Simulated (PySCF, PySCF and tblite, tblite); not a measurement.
# C₅HBrN₂O₂: a path driven as a shift of bonds, and NMR exchange

How fast is a shift of bonds in C₅HBrN₂O₂ (`N#CC(=O)/C(Br)=C(\O)C#N`), and when do the exchanging lines merge?

Programs: PySCF 2.14.0 with density-fitted response routines of our own, and tblite 0.8.0. All values are computed, except where a source is named. Atoms count from 0 throughout.

## (1) The molecule as given

11 atoms, charge 0, multiplicity 1; geometry from: force field or distance geometry start.

Bonds of the start (Å): C1–C2 1.46, C2–C4 1.45, C2–O3 1.27, C4–Br5 1.91, C4–C6 1.33, C6–C8 1.44, C6–O7 1.38, C8–N9 1.15, N0–C1 1.16, O7–H10 1.03.

## (2) GFN2-xTB relaxation, start minimum

What the job is given:

```
{"job": {"xc": "GFN2-xTB", "basis": "xTB", "kind": "relax"}, "charge": 0, "multiplicity": 1}
N     -3.490300    -1.073000    -0.453900
C     -2.539100    -0.441700    -0.262100
C     -1.337600     0.329300     0.021100
O     -1.431300     1.572700     0.252000
C     -0.084100    -0.397600    -0.004200
Br    -0.088200    -2.264800    -0.394300
C      1.090900     0.177600     0.210900
O      1.150400     1.530300     0.498800
C      2.340000    -0.542200     0.187700
N      3.329400    -1.124500     0.165400
H      1.065500     2.236500    -0.247400
```

On the command line:

```sh
> OMP_NUM_THREADS=1 python ens_run.py task.json out
```

One launch serves the whole session.

Output:

```text
step      E/eV     max force
  0    -791.95293    3.660
  1    -792.08145    4.905
  2    -792.18874    4.025
  3    -792.23078    2.574
  4    -792.30168    0.728
  5    -792.32444    0.669
  6    -792.35480    1.903
  7    -792.37390    1.921
  8    -792.40025    0.808
  9    -792.42624    0.648
 10    -792.48641    2.169
 11    -792.52882    1.420
 12    -792.60579    0.787
 13    -792.63561    1.378
 14    -792.61071    2.093
 15    -792.70040    0.819
 16    -792.72452    0.488
 17    -792.75836    0.824
 18    -792.77497    0.740
 19    -792.80273    0.552
 20    -792.83266    0.773
 21    -792.84532    0.585
 22    -792.85623    0.250
 23    -792.86093    0.278
 24    -792.86722    0.341
 25    -792.87013    0.222
 26    -792.87269    0.128
 27    -792.87480    0.174
 28    -792.87684    0.191
 29    -792.87803    0.116
 30    -792.87876    0.093
 31    -792.87949    0.115
 32    -792.88039    0.170
 33    -792.88127    0.144
 34    -792.88203    0.085
 35    -792.88271    0.102
 36    -792.88341    0.103
 37    -792.88397    0.090
 38    -792.88431    0.043
 39    -792.88457    0.049
 40    -792.88483    0.060
 41    -792.88508    0.062
 42    -792.88527    0.051
 43    -792.88543    0.045
 44    -792.88559    0.045
 45    -792.88572    0.048
 46    -792.88580    0.023
 47    -792.88584    0.017
 48    -792.88586    0.016
 49    -792.88589    0.022
 50    -792.88591    0.019
 51    -792.88594    0.014
 52    -792.88595    0.010
 53    -792.88596    0.009
 54    -792.88596    0.008
 55    -792.88597    0.005
 56    -792.88597    0.005
 57    -792.88597    0.007
 58    -792.88598    0.009
 59    -792.88598    0.006
 60    -792.88599    0.005
 61    -792.88599    0.005
 62    -792.88599    0.006
 63    -792.88600    0.010
 64    -792.88601    0.013
 65    -792.88603    0.014
 66    -792.88603    0.034
 67    -792.88604    0.010
 68    -792.88604    0.005
 69    -792.88604    0.004
 70    -792.88604    0.011
 71    -792.88605    0.014
 72    -792.88605    0.012
 73    -792.88606    0.006
 74    -792.88606    0.003
 75    -792.88606    0.005
 76    -792.88606    0.005
 77    -792.88606    0.003
 78    -792.88606    0.003
 79    -792.88606    0.005
 80    -792.88606    0.004
 81    -792.88606    0.002
```

Gain 0.933 eV; displacement 0.30 Å root mean square.

## (3) Relaxed scan, to the middle

What the job is given:

```
{"job": {"xc": "GFN2-xTB", "basis": "xTB", "coordinate": [["d", [10, 7], 1], ["d", [10, 3], -1]], "kind": "drive"}, "charge": 0, "multiplicity": 1}
N     -3.478077    -0.931569    -0.408574
C     -2.484308    -0.384839    -0.264716
C     -1.258955     0.366741    -0.078708
O     -1.273341     1.586375     0.044289
C     -0.031007    -0.405850    -0.047211
Br    -0.112323    -2.291115    -0.247905
C      1.175781     0.231697     0.127149
O      1.311919     1.532503     0.273248
C      2.384525    -0.529788     0.157614
N      3.350210    -1.142005     0.181183
H      0.421001     1.970520     0.237668
```

Output:

```text
point  coordinate     E/eV
  0     -0.614     -792.87291
  1     -0.471     -792.83425
  2     -0.323     -792.77442
  3     -0.166     -792.71420
  4      0.000     -792.68736
```

The highest point is number 4, 4.3 kcal/mol above the first.

## (4) Relaxed scan, from the middle, back

What the job is given:

```
{"job": {"xc": "GFN2-xTB", "basis": "xTB", "coordinate": [["d", [10, 7], 1], ["d", [10, 3], -1]], "kind": "drive"}, "charge": 0, "multiplicity": 1}
N     -3.458397    -0.816229    -0.410608
C     -2.449925    -0.297878    -0.264385
C     -1.181495     0.352883    -0.081661
O     -1.133796     1.613860     0.051626
C     -0.014750    -0.437736    -0.055473
Br    -0.091994    -2.322099    -0.245303
C      1.209407     0.237175     0.123847
O      1.262755     1.498752     0.254408
C      2.425176    -0.527981     0.158454
N      3.400346    -1.124590     0.186838
H      0.075913     1.850916     0.184848
```

Output:

```text
point  coordinate     E/eV
  0     -0.105     -792.69853
  1     -0.207     -792.72776
  2     -0.304     -792.76625
  3     -0.398     -792.80606
  4     -0.489     -792.84034
  5     -0.577     -792.86530
  6     -0.666     -792.88104
  7     -0.754     -792.88561
```

## (5) Relaxed scan, from the middle, on

job is that of step 4.

Output:

```text
point  coordinate     E/eV
  0      0.105     -792.69804
  1      0.206     -792.72777
  2      0.304     -792.76661
  3      0.398     -792.80619
  4      0.488     -792.84006
  5      0.577     -792.86568
  6      0.666     -792.88068
  7      0.754     -792.88571
```

## (6) Nudged elastic band, leg 1

What the job is given:

```
{"job": {"xc": "GFN2-xTB", "basis": "xTB", "kind": "neb"}, "charge": 0, "multiplicity": 1}
N     -3.471792    -0.926475    -0.427244
C     -2.477139    -0.381772    -0.281761
C     -1.251327     0.368850    -0.094989
O     -1.264863     1.589226     0.020891
C     -0.024333    -0.404833    -0.055059
Br    -0.107522    -2.291353    -0.242446
C      1.182679     0.232827     0.117491
O      1.319523     1.534530     0.254589
C      2.390993    -0.528998     0.155872
N      3.356326    -1.141464     0.185916
H      0.428849     1.972850     0.215429
```

Output:

```text
image   E - E0 / eV
  0       0.0000
  1       0.0164
  2       0.1062
  3       0.1989
  4       0.1095
  5       0.0178
  6      -0.0000
```

The highest point is number 3, 4.6 kcal/mol above the first.

## (7) Saddle search, leg 1

What the job is given:

```
{"job": {"xc": "GFN2-xTB", "basis": "xTB", "kind": "saddle"}, "charge": 0, "multiplicity": 1}
N     -3.459885    -0.819885    -0.405451
C     -2.451158    -0.301516    -0.258372
C     -1.184432     0.352786    -0.078277
O     -1.136772     1.614692     0.048738
C     -0.018987    -0.439209    -0.045147
Br    -0.100132    -2.325486    -0.218595
C      1.205653     0.234669     0.135857
O      1.257978     1.496021     0.265639
C      2.421234    -0.530987     0.172545
N      3.394735    -1.130364     0.196109
H      0.071766     1.849280     0.186954
```

Output:

```text
step      E/eV     max force
  0    -792.68712   0.0377
  1    -792.68766   0.0193
  2    -792.68766   0.0000
lowest wavenumbers (cm-1): -1313.7 46.9 103.9 106.1 124.8 215.1
```

Point group C2v; 1 imaginary mode, 1314i cm⁻¹, carried by H10. Steps downhill from it reached both ends.

## (8) DFT refinement, start: PBE0-D3(BJ)/def2-SVP

What the job is given:

```
{"job": {"xc": "PBE0", "basis": "def2-SVP", "kind": "refine"}, "charge": 0, "multiplicity": 1}
N     -3.478077    -0.931569    -0.408574
C     -2.484308    -0.384839    -0.264716
C     -1.258955     0.366741    -0.078708
O     -1.273341     1.586375     0.044289
C     -0.031007    -0.405850    -0.047211
Br    -0.112323    -2.291115    -0.247905
C      1.175781     0.231697     0.127149
O      1.311919     1.532503     0.273248
C      2.384525    -0.529788     0.157614
N      3.350210    -1.142005     0.181183
H      0.421001     1.970520     0.237668
```

Output:

```text
step      E/eV     max force
  0    -82279.66914   1.8671
  1    -82279.74483   0.3166
  2    -82279.74840   0.4798
  3    -82279.75033   0.1066
  4    -82279.75053   0.0484
  5    -82279.75057   0.0349
  6    -82279.75057   0.0103
```

It took 2.3 min on 1 thread of Arm Neoverse V1, shared host; peak memory 0.69 GiB.

The energy fell by 0.081 eV, and the atoms moved 0.08 Å (root mean square).

DFT refinement, saddle of leg 1: PBE0-D3(BJ)/def2-SVP:

What the job is given:

```
{"job": {"xc": "PBE0", "basis": "def2-SVP", "kind": "refine"}, "charge": 0, "multiplicity": 1}
N     -3.472765    -0.801930    -0.398831
C     -2.455381    -0.299915    -0.256381
C     -1.184107     0.345691    -0.076668
O     -1.138105     1.607871     0.048511
C     -0.016976    -0.443943    -0.044113
Br    -0.088985    -2.328941    -0.231401
C      1.206205     0.233407     0.134198
O      1.256655     1.495379     0.259761
C      2.423696    -0.529069     0.174067
N      3.399240    -1.124527     0.207487
H      0.070522     1.845977     0.183369
```

Output:

```text
step      E/eV     max force
  0    -82279.56581   1.8506
  1    -82279.65669   0.1622
  2    -82279.64406   0.8225
  3    -82279.65805   0.0483
  4    -82279.65830   0.0358
  5    -82279.65833   0.0185
  6    -82279.65833   0.0020
```

Wall time 2.3 min (1 thread of Arm Neoverse V1, shared host); peak memory 0.69 GiB.

Gain 0.093 eV; displacement 0.06 Å root mean square.

## (9) Shieldings, start: PBE0/pcSseg-1

What the job is given:

```
{"job": {"kind": "nmr", "xc": "PBE0", "basis": "pcSseg-1", "pop": false}, "charge": 0, "multiplicity": 1}
N     -3.557497    -0.812525    -0.403710
C     -2.511422    -0.338088    -0.261993
C     -1.228958     0.341040    -0.078057
O     -1.216579     1.566052     0.048578
C     -0.022164    -0.457130    -0.051991
Br    -0.101228    -2.312549    -0.249818
C      1.176565     0.209762     0.124363
O      1.268898     1.503344     0.265306
C      2.427334    -0.501654     0.164428
N      3.443184    -1.055398     0.199762
H      0.327290     1.859816     0.217171
```

Output:

```text
coarse grid: 56304 points
cycle   1  E = -3023.7902233170  dE =  8.080e-01  |g| = 1.273e+00  |ddm| = 3.895e+00
cycle   2  E = -3022.6410588610  dE =  1.149e+00  |g| = 2.635e+00  |ddm| = 3.387e+00
cycle   3  E = -3024.0123773830  dE = -1.371e+00  |g| = 3.671e-01  |ddm| = 2.807e+00
cycle   4  E = -3024.0322420278  dE = -1.986e-02  |g| = 1.641e-01  |ddm| = 3.655e-01
cycle   5  E = -3024.0367920458  dE = -4.550e-03  |g| = 6.771e-02  |ddm| = 1.650e-01
cycle   6  E = -3024.0376286645  dE = -8.366e-04  |g| = 2.276e-02  |ddm| = 6.385e-02
cycle   7  E = -3024.0377313763  dE = -1.027e-04  |g| = 5.683e-03  |ddm| = 1.854e-02
cycle   8  E = -3024.0377372666  dE = -5.890e-06  |g| = 1.228e-03  |ddm| = 5.147e-03
final grid: 118888 points
cycle   9  E = -3024.0377436160  dE =  6.303e-07  |g| = 2.182e-03  |ddm| = 3.399e-03
cycle  10  E = -3024.0377401674  dE =  3.449e-06  |g| = 4.552e-03  |ddm| = 5.404e-03
cycle  11  E = -3024.0377445406  dE = -4.373e-06  |g| = 5.303e-04  |ddm| = 3.927e-03
cycle  12  E = -3024.0377446023  dE = -6.169e-08  |g| = 1.281e-04  |ddm| = 4.486e-04
cycle  13  E = -3024.0377446057  dE = -3.452e-09  |g| = 1.190e-05  |ddm| = 9.450e-05
cycle  14  E = -3024.0377446058  dE = -4.457e-11  |g| = 6.904e-06  |ddm| = 1.865e-05
converged SCF energy = -3024.0377446058

GIAO shielding tensors (ppm)
atom      isotropic    diamagn.    paramagn.     s11        s22        s33       span
  0 N      -74.911     337.136    -412.047   -245.494   -201.873    222.634    468.128
  1 C       67.554     259.899    -192.345    -49.316    -40.032    292.009    341.325
  2 C        8.818     243.128    -234.310    -90.197     35.693     80.958    171.155
  3 O     -182.683     399.550    -582.233   -541.449   -338.175    331.575    873.023
  4 C       63.722     258.777    -195.055    -31.850     96.254    126.762    158.611
  5 Br    2126.683    3119.859    -993.176   1719.018   1818.616   2842.415   1123.397
  6 C       24.676     244.858    -220.181    -74.700     52.246     96.483    171.183
  7 O      132.136     389.666    -257.530    -36.696    130.701    302.402    339.098
  8 C       67.875     259.034    -191.159    -47.418    -42.045    293.087    340.504
  9 N      -88.558     337.407    -425.965   -253.377   -221.585    209.289    462.667
 10 H       16.157      28.133     -11.976      3.316     15.575     29.579     26.264
```

Run time: 30 s. Hardware: 1 thread of Arm Neoverse V1, shared host; peak memory 0.85 GiB.

Key values: HOMO -8.22 eV, LUMO -4.17 eV; dipole 0.66 D.

(Part 1 of 2 ends here.)
